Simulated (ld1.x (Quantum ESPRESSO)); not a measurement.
**Pseudopotential generation for protactinium: TM, PBE**

Task: generate the file, and judge it by its errors in other configurations, its logarithmic derivatives, its ghosts and its cutoff.

Method: ld1.x (Quantum ESPRESSO) 7.5, PBE, scalar-relativistic.

### Step 1. The atom and the settings

The settings as typed:

```json
{"element": "protactinium (Pa, Z = 91)", "type": "norm-conserving Troullier–Martins (Kleinman–Bylander form)", "frozen core": "[Rn]", "valence charge": "5", "reference configuration": "5f3 6d0 7s2 7p0", "partial waves": "7s (bound): rc 3.50 bohr; 7p (bound, empty): rc 3.60 bohr; 5f (bound): rc 1.35 bohr; 6d (bound, empty): rc 3.60 bohr", "local potential": "the d channel", "core correction": "not asked for"}
```

An earlier all-electron run gives the scale for the radii.

All-electron outer shells of the reference configuration (PBE, scalar-relativistic, ld1.x):

| shell | level (eV) | outermost node (bohr) | outermost maximum (bohr) |
| --- | --- | --- | --- |
| 6s | -43.49 | 0.80 | 1.39 |
| 6p | -20.75 | 0.91 | 1.67 |
| 7s | -3.84 | 1.81 | 3.68 |
| 6d | -1.77 | 1.11 | 2.59 |
| 7p | -1.10 | 2.32 | 5.28 |
| 5f | -0.24 | 0.45 | 1.14 |

### Step 2. The generation run

Input file Pa.in:

```
 &input
   title='Pa', zed=91., rel=1, dft='PBE', iswitch=3,
   config='[Rn] 5f3 6d0 7s2 7p0',
   nld=4, rlderiv=3.90, eminld=-2.0, emaxld=5.0, deld=0.02
 /
 &inputp
   pseudotype=2, tm=.true., lloc=2,
   nlcc=.false.,
   file_pseudopw='Pa.UPF', file_wfcaegen='ae.wfc', file_wfcncgen='nc.wfc', file_beta='beta', file_chi='chi'
 /
4
7S  1  0   2.00   0.00  3.50  3.50  0.0
7P  2  1   0.00   0.00  3.60  3.60  0.0
5F  4  3   3.00   0.00  1.35  1.35  0.0
6D  3  2   0.00   0.00  3.60  3.60  0.0
 &test
   configts(1)='5f3 6d0 7s2 7p0'
 /
```

Run with:

```
$ ld1.x < Pa.in > Pa.out
```

Output in Pa.out (without the banner and most projector matrices):

```text
     Program LD1 v.7.5
     --------------------------- All-electron run ----------------------------

     Pa
     scalar relativistic calculation

     atomic number is 91.00
     dft =PBE   lsd =0 sic =0 latt =0  beta=0.20 tr2=1.0E-14
     Exchange-correlation= PBE
                           (   1   4   3   4   0   0   0)
     mesh =1291 r(mesh) = 100.90107 a.u. xmin = -7.00 dx = 0.01250
     1 Ry =  13.60569312 eV, c = 137.03599908

     n l     nl                  e(Ry)          e(Ha)          e(eV)
     1 0     1S 1( 2.00)     -8309.1393     -4154.5696   -113051.5991
     2 0     2S 1( 2.00)     -1546.8673      -773.4337    -21046.2023
     2 1     2P 1( 6.00)     -1288.9756      -644.4878    -17537.4058
     3 0     3S 1( 2.00)      -388.8350      -194.4175     -5290.3703
     3 1     3P 1( 6.00)      -317.0804      -158.5402     -4314.0991
     4 0     4S 1( 2.00)       -98.1430       -49.0715     -1335.3033
     4 1     4P 1( 6.00)       -74.7070       -37.3535     -1016.4404
     3 2     3D 1(10.00)      -253.9970      -126.9985     -3455.8050
     5 0     5S 1( 2.00)       -21.4017       -10.7008      -291.1847
     5 1     5P 1( 6.00)       -14.2235        -7.1117      -193.5201
     4 2     4D 1(10.00)       -50.8276       -25.4138      -691.5442
     6 0     6S 1( 2.00)        -3.1964        -1.5982       -43.4889
     5 2     5D 1(10.00)        -6.6065        -3.3032       -89.8856
     4 3     4F 1(14.00)       -25.3843       -12.6921      -345.3705
     6 1     6P 1( 6.00)        -1.5248        -0.7624       -20.7466
     5 3     5F 1( 3.00)        -0.0173        -0.0087        -0.2356
     6 2     6D 1( 0.00)        -0.1298        -0.0649        -1.7667
     7 0     7S 1( 2.00)        -0.2823        -0.1411        -3.8404
     7 1     7P 1( 0.00)        -0.0805        -0.0402        -1.0951

     final scf error:  3.2E-15 reached in  38 iterations

     Etot =  -54411.773926 Ry,  -27205.886963 Ha, -740309.898317 eV

     Ekin =   63786.672512 Ry,   31893.336256 Ha,  867861.891537 eV
     Encl = -137586.230545 Ry,  -68793.115273 Ha,-1871956.030750 eV
     Eh   =   20313.488552 Ry,   10156.744276 Ha,  276379.091500 eV
     Exc  =    -925.704445 Ry,    -462.852223 Ha,  -12594.850604 eV

     normalization and overlap integrals

     s(1S/1S) =  1.000000  <r> =   0.0139  <r2> =    0.0003  r(max) =   0.0082
     s(2S/2S) =  1.000000  <r> =   0.0582  <r2> =    0.0040  r(max) =   0.0492
     s(2P/2P) =  1.000000  <r> =   0.0541  <r2> =    0.0036  r(max) =   0.0419
     s(3S/3S) =  1.000000  <r> =   0.1502  <r2> =    0.0258  r(max) =   0.1390
     s(3P/3P) =  1.000000  <r> =   0.1543  <r2> =    0.0276  r(max) =   0.1407
     s(4S/4S) =  1.000000  <r> =   0.3258  <r2> =    0.1197  r(max) =   0.3093
     s(4P/4P) =  1.000000  <r> =   0.3506  <r2> =    0.1395  r(max) =   0.3293
     s(3D/3D) =  1.000000  <r> =   0.1403  <r2> =    0.0230  r(max) =   0.1152
     s(5S/5S) =  1.000000  <r> =   0.6821  <r2> =    0.5198  r(max) =   0.6467
     s(5P/5P) =  1.000000  <r> =   0.7686  <r2> =    0.6628  r(max) =   0.7147
     s(4D/4D) =  1.000000  <r> =   0.3642  <r2> =    0.1526  r(max) =   0.3334
     s(6S/6S) =  1.000000  <r> =   1.5219  <r2> =    2.5888  r(max) =   1.3863
     s(5D/5D) =  1.000000  <r> =   0.9090  <r2> =    0.9391  r(max) =   0.8201
     s(4F/4F) =  1.000000  <r> =   0.3622  <r2> =    0.1539  r(max) =   0.2906
     s(6P/6P) =  1.000000  <r> =   1.8941  <r2> =    4.0462  r(max) =   1.6722
     s(5F/5F) =  1.000002  <r> =   1.8715  <r2> =    5.1477  r(max) =   1.1350
     s(6D/6D) =  1.000000  <r> =   3.6526  <r2> =   16.2629  r(max) =   2.5900
     s(7S/7S) =  1.000000  <r> =   4.2880  <r2> =   20.8181  r(max) =   3.6753
     s(7P/7P) =  1.000000  <r> =   6.4597  <r2> =   48.0026  r(max) =   5.2811

     ------------------------ End of All-electron run ------------------------

     --------------------- Generating NC pseudopotential ---------------------

      Generating local pot.: lloc=2, matching radius rcloc =   3.6000

      Wfc   7S  rcut= 3.540  Using Troullier-Martins method

      Wfc   7P  rcut= 3.630  Using Troullier-Martins method

      Wfc   5F  rcut= 1.335  Using Troullier-Martins method

     ------------------- End of pseudopotential generation -------------------

     [... the all-electron block is printed once more ...]


     Computing logarithmic derivative in   3.88806
     Computing logarithmic derivative in   3.88806
     Computing the partial wave expansion
     R is outside the sphere for l=    0 j= 0.00
     R is outside the sphere for l=    1 j= 0.00
       no projector for channel:   2
     R is outside the sphere for l=    3 j= 0.00

     ---------------------- Testing the pseudopotential ----------------------

     Pa
     scalar relativistic calculation

     atomic number is 91.00   valence charge is  5.00
     dft =PBE   lsd =0 sic =0 latt =0  beta=0.20 tr2=1.0E-14
     mesh =1291 r(mesh) = 100.90107 xmin = -7.00 dx = 0.01250

     n l     nl             e AE (Ry)        e PS (Ry)    De AE-PS (Ry)
     4 3     5F   1( 3.00)       -0.01732       -0.01725       -0.00007
     3 2     6D   1( 0.00)       -0.12985       -0.12985        0.00000
     1 0     7S   1( 2.00)       -0.28226       -0.28226        0.00000
     2 1     7P   1( 0.00)       -0.08049       -0.08049       -0.00000

     eps = 7.7E-15  iter = 18

     Etot =  -54411.773926 Ry,  -27205.886963 Ha, -740309.898317 eV
     Etotps =    -8.391627 Ry,      -4.195814 Ha,    -114.173902 eV

     Ekin =      26.568322 Ry,      13.284161 Ha,     361.480430 eV
     Encl =     -23.574547 Ry,     -11.787273 Ha,    -320.748051 eV
     Ehrt =       8.501372 Ry,       4.250686 Ha,     115.667065 eV
     Ecxc =      -2.504298 Ry,      -1.252149 Ha,     -34.072705 eV
     Epseu=     -17.382477 Ry,      -8.691238 Ha,    -236.500641 eV

     ---------------------- End of pseudopotential test ----------------------
```

It took 8.5 s on 1 thread of Intel Xeon Platinum 8488C, shared host. This counts the later configuration tests of the new file too.

All-electron and pseudo partial waves u(r) = r·R(r), from the program's wave files:

```tsv
r (bohr)	7s AE	7s PS
0.180	-0.0327	0.0085
0.360	-0.0043	0.0176
0.540	0.1678	0.0278
0.720	0.0590	0.0398
0.900	-0.1243	0.0544
1.080	-0.2395	0.0725
1.260	-0.2612	0.0948
1.440	-0.2114	0.1223
1.620	-0.1193	0.1557
1.800	-0.0094	0.1951
1.980	0.1022	0.2402
2.160	0.2056	0.2898
2.340	0.2958	0.3415
2.520	0.3710	0.3925
2.700	0.4312	0.4395
2.880	0.4774	0.4799
3.060	0.5112	0.5117
3.240	0.5342	0.5342
3.420	0.5478	0.5478
3.600	0.5537	0.5537
3.780	0.5531	0.5531
3.960	0.5470	0.5470
4.140	0.5363	0.5363
4.320	0.5221	0.5221
4.500	0.5051	0.5051
4.680	0.4858	0.4858
```

### Step 3. Configuration tests

Input file Pa.test.in:

```
 &input
   title='Pa', zed=91., rel=1, dft='PBE', iswitch=2,
   config='[Rn] 5f3 6d0 7s2 7p0'
 /
 &test
   file_pseudo='Pa.UPF', nconf=8,
   configts(1)='5f3 6d0 7s2 7p0',
   configts(2)='5f2 6d1 7s2 7p0',
   configts(3)='5f2 6d1 7s1 7p0',
   configts(4)='5f2 6d1 7s0 7p0',
   configts(5)='5f2 6d2 7s1 7p0',
   configts(6)='5f2 6d2 7s0 7p0',
   configts(7)='5f2 6d1 7s1 7p1',
   configts(8)='5f2 6d1 7s0 7p2'
 /
```

Run with:

```
$ ld1.x < Pa.test.in > Pa.test.out
```

Pa.test.out, the pseudopotential blocks, each with the warnings that came before it:

```text
     ---------------------- Testing the pseudopotential ----------------------

     Pa
     scalar relativistic calculation

     atomic number is 91.00   valence charge is  5.00
     dft =PBE   lsd =0 sic =0 latt =0  beta=0.20 tr2=1.0E-14
     mesh =1291 r(mesh) = 100.90107 xmin = -7.00 dx = 0.01250

     n l     nl             e AE (Ry)        e PS (Ry)    De AE-PS (Ry)
     4 3     5F   1( 3.00)       -0.01732       -0.01725       -0.00007
     3 2     6D   1( 0.00)       -0.12985       -0.12985        0.00000
     1 0     7S   1( 2.00)       -0.28226       -0.28226        0.00000
     2 1     7P   1( 0.00)       -0.08049       -0.08049       -0.00000

     eps = 6.3E-15  iter = 19

     Etot =  -54411.773926 Ry,  -27205.886963 Ha, -740309.898309 eV
     Etotps =    -8.391627 Ry,      -4.195814 Ha,    -114.173903 eV

     Ekin =      26.568322 Ry,      13.284161 Ha,     361.480431 eV
     Encl =     -23.574547 Ry,     -11.787273 Ha,    -320.748052 eV
     Ehrt =       8.501373 Ry,       4.250686 Ha,     115.667065 eV
     Ecxc =      -2.504298 Ry,      -1.252149 Ha,     -34.072705 eV
     Epseu=     -17.382477 Ry,      -8.691238 Ha,    -236.500642 eV

     ---------------------- End of pseudopotential test ----------------------

     BEWARE! Errors in PS-KS equations
     Warning: n=1, l=0 expected 0 nodes, found 1
     Warning: n=2, l=1 expected 0 nodes, found 2
     Warning: n=4, l=3 expected 0 nodes, found 1
     ---------------------- Testing the pseudopotential ----------------------

     Pa
     [...]
     n l     nl             e AE (Ry)        e PS (Ry)    De AE-PS (Ry)
     4 3     5F   1( 2.00)       -0.17264       -0.05729       -0.11536  !
     3 2     6D   1( 1.00)       -0.17386       -0.16207       -0.01179  !
     1 0     7S   1( 2.00)       -0.30586       -0.15070       -0.15517  !
     2 1     7P   1( 0.00)       -0.08557       -0.08557        0.00000

     eps = 2.4E-15  iter = 46

     Etot =  -54411.832581 Ry,  -27205.916291 Ha, -740310.696358 eV
     Etotps =    -0.625118 Ry,      -0.312559 Ha,      -8.505166 eV
     dEtot_ae =      -0.058656 Ry
     dEtot_ps =       7.766509 Ry,   Delta E=      -7.825164 Ry

     [...]
     ---------------------- End of pseudopotential test ----------------------

     BEWARE! Errors in PS-KS equations
     ---------------------- Testing the pseudopotential ----------------------

     Pa
     [...]
     n l     nl             e AE (Ry)        e PS (Ry)    De AE-PS (Ry)
     4 3     5F   1( 2.00)       -0.60702       -0.07441       -0.53261  !
     3 2     6D   1( 1.00)       -0.57425       -0.16207       -0.41219  !
     1 0     7S   1( 1.00)       -0.67047       -0.42919       -0.24128  !
     2 1     7P   1( 0.00)       -0.38894       -0.38894        0.00000

     eps = 7.8E-15  iter = 94

     Etot =  -54411.348346 Ry,  -27205.674173 Ha, -740304.108003 eV
     Etotps =    -0.787170 Ry,      -0.393585 Ha,     -10.709992 eV
     dEtot_ae =       0.425580 Ry
     dEtot_ps =       7.604457 Ry,   Delta E=      -7.178878 Ry

     [...]
     ---------------------- End of pseudopotential test ----------------------

     ---------------------- Testing the pseudopotential ----------------------

     Pa
     [...]
     n l     nl             e AE (Ry)        e PS (Ry)    De AE-PS (Ry)
     4 3     5F   1( 2.00)       -1.10799       -1.14263        0.03463  !
     3 2     6D   1( 1.00)       -1.02887       -1.03726        0.00839  !
     1 0     7S   1( 0.00)       -1.07505       -1.07505        0.00000
     2 1     7P   1( 0.00)       -0.73429       -0.73429        0.00000

     eps = 2.1E-15  iter = 10

     Etot =  -54410.479229 Ry,  -27205.239614 Ha, -740292.283058 eV
     Etotps =    -7.099963 Ry,      -3.549982 Ha,     -96.599920 eV
     dEtot_ae =       1.294697 Ry
     dEtot_ps =       1.291664 Ry,   Delta E=       0.003033 Ry

     [...]
     ---------------------- End of pseudopotential test ----------------------

     Warning: convergence not achieved
     ---------------------- Testing the pseudopotential ----------------------

     Pa
     [...]
     n l     nl             e AE (Ry)        e PS (Ry)    De AE-PS (Ry)
     4 3     5F   1( 2.00)       -0.11614       -0.16896        0.05281  !
     3 2     6D   1( 2.00)       -0.14096       -0.35558        0.21462  !
     1 0     7S   1( 1.00)       -0.28225       -0.31392        0.03167  !
     2 1     7P   1( 0.00)       -0.07635       -0.07635        0.00000

     eps = 4.0E-06  iter =201

     Etot =  -54411.695862 Ry,  -27205.847931 Ha, -740308.836198 eV
     Etotps =    -1.544143 Ry,      -0.772072 Ha,     -21.009140 eV
     dEtot_ae =       0.078064 Ry
     dEtot_ps =       6.847484 Ry,   Delta E=      -6.769420 Ry

     [...]
     ---------------------- End of pseudopotential test ----------------------

     ---------------------- Testing the pseudopotential ----------------------

     Pa
     [...]
     n l     nl             e AE (Ry)        e PS (Ry)    De AE-PS (Ry)
     4 3     5F   1( 2.00)       -0.52259       -0.52960        0.00700  !
     3 2     6D   1( 2.00)       -0.51815       -0.53033        0.01219  !
     1 0     7S   1( 0.00)       -0.62809       -0.62809        0.00000
     2 1     7P   1( 0.00)       -0.36136       -0.46803        0.10667  !

     eps = 1.0E-15  iter = 12

     Etot =  -54411.245377 Ry,  -27205.622688 Ha, -740302.707036 eV
     Etotps =    -7.878381 Ry,      -3.939190 Ha,    -107.190830 eV
     dEtot_ae =       0.528549 Ry
     dEtot_ps =       0.513246 Ry,   Delta E=       0.015302 Ry

     [...]
     ---------------------- End of pseudopotential test ----------------------

     BEWARE! Errors in PS-KS equations
     ---------------------- Testing the pseudopotential ----------------------

     Pa
     [...]
     n l     nl             e AE (Ry)        e PS (Ry)    De AE-PS (Ry)
     4 3     5F   1( 2.00)       -0.26910       -0.20995       -0.05914  !
     3 2     6D   1( 1.00)       -0.24932       -0.88750        0.63818  !
     1 0     7S   1( 1.00)       -0.36563       -0.61792        0.25229  !
     2 1     7P   1( 1.00)       -0.13156       -0.13814        0.00658  !

     eps = 5.3E-15  iter = 39

     Etot =  -54411.605418 Ry,  -27205.802709 Ha, -740307.605647 eV
     Etotps =    -2.146496 Ry,      -1.073248 Ha,     -29.204568 eV
     dEtot_ae =       0.168508 Ry
     dEtot_ps =       6.245131 Ry,   Delta E=      -6.076623 Ry

     [...]
     ---------------------- End of pseudopotential test ----------------------

     BEWARE! Errors in PS-KS equations
     ---------------------- Testing the pseudopotential ----------------------

     Pa
     [...]
     n l     nl             e AE (Ry)        e PS (Ry)    De AE-PS (Ry)
     4 3     5F   1( 2.00)       -0.35755       -0.03621       -0.32134  !
     3 2     6D   1( 1.00)       -0.31580       -0.16207       -0.15373  !
     1 0     7S   1( 0.00)       -0.41545       -0.41545        0.00000
     2 1     7P   1( 2.00)       -0.16991       -0.21330        0.04339  !

     eps = 4.1E-15  iter = 75

     Etot =  -54411.365624 Ry,  -27205.682812 Ha, -740304.343090 eV
     Etotps =    -0.708183 Ry,      -0.354091 Ha,      -9.635315 eV
     dEtot_ae =       0.408301 Ry
     dEtot_ps =       7.683445 Ry,   Delta E=      -7.275143 Ry

     [...]
     ---------------------- End of pseudopotential test ----------------------
```

5 tests gave no usable energy difference (5f2 6d1 7s2 7p0; 5f2 6d1 7s1 7p0; 5f2 6d2 7s1 7p0; 5f2 6d1 7s1 7p1; others).

Energies count from the reference configuration 5f3 6d0 7s2 7p0; the error is all-electron less pseudo.

| valence configuration | charge | ΔE all-electron (eV) | error AE − PS (meV) |
| --- | --- | --- | --- |
| 5f2 6d1 7s0 7p0 | +2 | 17.615 | +41 |
| 5f2 6d2 7s0 7p0 | +1 | 7.191 | +208 |

### Step 4. Scattering by logarithmic derivatives

Taken from the files of the generation run. The phase is arctan(r·u′/u) with u = r·R, unwrapped, with energies in Ry. A pole is an energy at which the radial function vanishes at the test radius. The pseudo phase is shifted by a multiple of π to meet the all-electron one at the reference energy. Levels narrower than the energy grid can be missing from the poles. The last column is the largest difference on the grid between −1 and +1 Ry.

| channel | radius (bohr) | reference (Ry) | poles AE | poles PS | window around the reference with phases within 0.05 rad (Ry) | largest difference near zero (rad) |
| --- | --- | --- | --- | --- | --- | --- |
| s | 3.89 | -0.28 | 0.79 | -0.65, 0.79, 3.82 | -0.6 to 1.8 | 3.106 |
| p | 3.89 | -0.08 | -1.48, 1.85 | 0.06, 2.50 | -1.0 to 0.0 | 2.880 |
| d | 3.89 | -0.13 | 0.30, 3.57 | 0.29, 3.34 | below 1.3 | 0.009 |
| f | 3.89 | -0.02 | 0.04, 2.34 | 0.04, 2.53 | below 0.8 | 0.070 |

Phases (rad) along the scan:

```tsv
E (Ry)	s AE	s PS	p AE	p PS
-2.00	1.356	4.493	1.342	-1.767
-1.52	1.306	4.441	-1.382	-1.798
-1.04	1.201	4.328	-1.797	-1.847
-0.56	0.809	0.854	-1.906	-1.937
-0.08	-0.996	-0.992	-2.179	-2.179
0.40	-1.459	-1.456	-3.564	-6.064
0.88	-1.589	-1.589	-4.439	-7.318
1.36	-1.673	-1.684	-4.626	-7.643
1.84	-1.773	-1.835	-4.711	-7.763
2.32	-2.001	-2.780	-4.774	-7.833
2.80	-3.331	-4.440	-4.841	-7.890
3.28	-4.375	-4.628	-4.955	-7.961
3.76	-4.559	-4.705	-5.346	-8.145
4.24	-4.634	-4.763	-7.165	-10.349
4.72	-4.678	-4.833	-7.621	-10.862
```

### Step 5. Plane-wave convergence, by spherical Bessel functions

This step uses the generator's waves and projectors in a separate script. Basis: spherical Bessel functions vanishing at 20 bohr, q² up to the cutoff; potential fixed at the reference.

All-electron valence levels (Ry): 7s -0.2823, 7p -0.0805, 5f -0.0173, 6d -0.1298. The lowest levels of each channel (Ry) by cutoff; the last column sums, over occupied levels, occupation times the distance from the level at 400 Ry. A positive value at high cutoff is not a bound level.

```tsv
cutoff (Ry)	s #1	s #2	p #1	f #1	d #1	Σ f·Δε (mRy)
8	-0.6422	-0.2821	-0.0797	0.0852	-0.1282	307.8
18	-0.6508	-0.2823	-0.0803	0.0852	-0.1298	307.3
35	-0.6508	-0.2823	-0.0804	0.0850	-0.1299	306.8
60	-0.6508	-0.2823	-0.0804	0.0823	-0.1299	298.7
100	-0.6508	-0.2823	-0.0804	-0.0135	-0.1299	11.3
110	-0.6508	-0.2823	-0.0804	-0.0160	-0.1299	3.7
120	-0.6508	-0.2823	-0.0804	-0.0169	-0.1299	1.0
160	-0.6508	-0.2823	-0.0804	-0.0172	-0.1299	0.1
400	-0.6508	-0.2823	-0.0804	-0.0173	-0.1299	0.0
```

The sum stays within 10 mRy from 110 Ry and within 1 mRy from 120 Ry. The sum leaves out empty levels, which can need more. Ghost test: ghost state, bound below the all-electron valence or empty levels of the same l: s at -8.9 eV.

### Step 6. Results

| quantity | value |
| --- | --- |
| cutoffs for 10 and 1 mRy, occupied levels | 110 Ry and 120 Ry |
| bound ghosts | s at -8.85 eV |
| largest test error (AE − PS) | +208 meV, for 5f2 6d2 7s0 7p0 (5 tests unsolved) |
| largest phase difference near zero energy, channels read | 3.106 rad |

A bound ghost (s) makes it unfit for use: electrons can fall into a state that the atom doesn't have. The worst unpolarised test, 5f2 6d2 7s0 7p0, is off by 208 meV on 7.2 eV; by total energies transferability rates as poor. Of the tests 5 gave no usable energy difference, which is a warning in itself. It counts as hard, with 110 Ry needed at the looser tolerance. The slowest occupied level is 5f: taken alone it needs 120 Ry to come within 1 mRy, against 8 Ry for 7s. Near zero energy the largest phase difference among the channels read is 3.11 rad, in the s channel. A step near π is an extra or missing state, not a misfit of shape. The pseudo curves have poles with no partner nearby in the atom's: s at -0.65 Ry, p at 0.06 Ry. At positive energy that is a spurious or a displaced resonance. All of this concerns the isolated atom, not yet a solid.
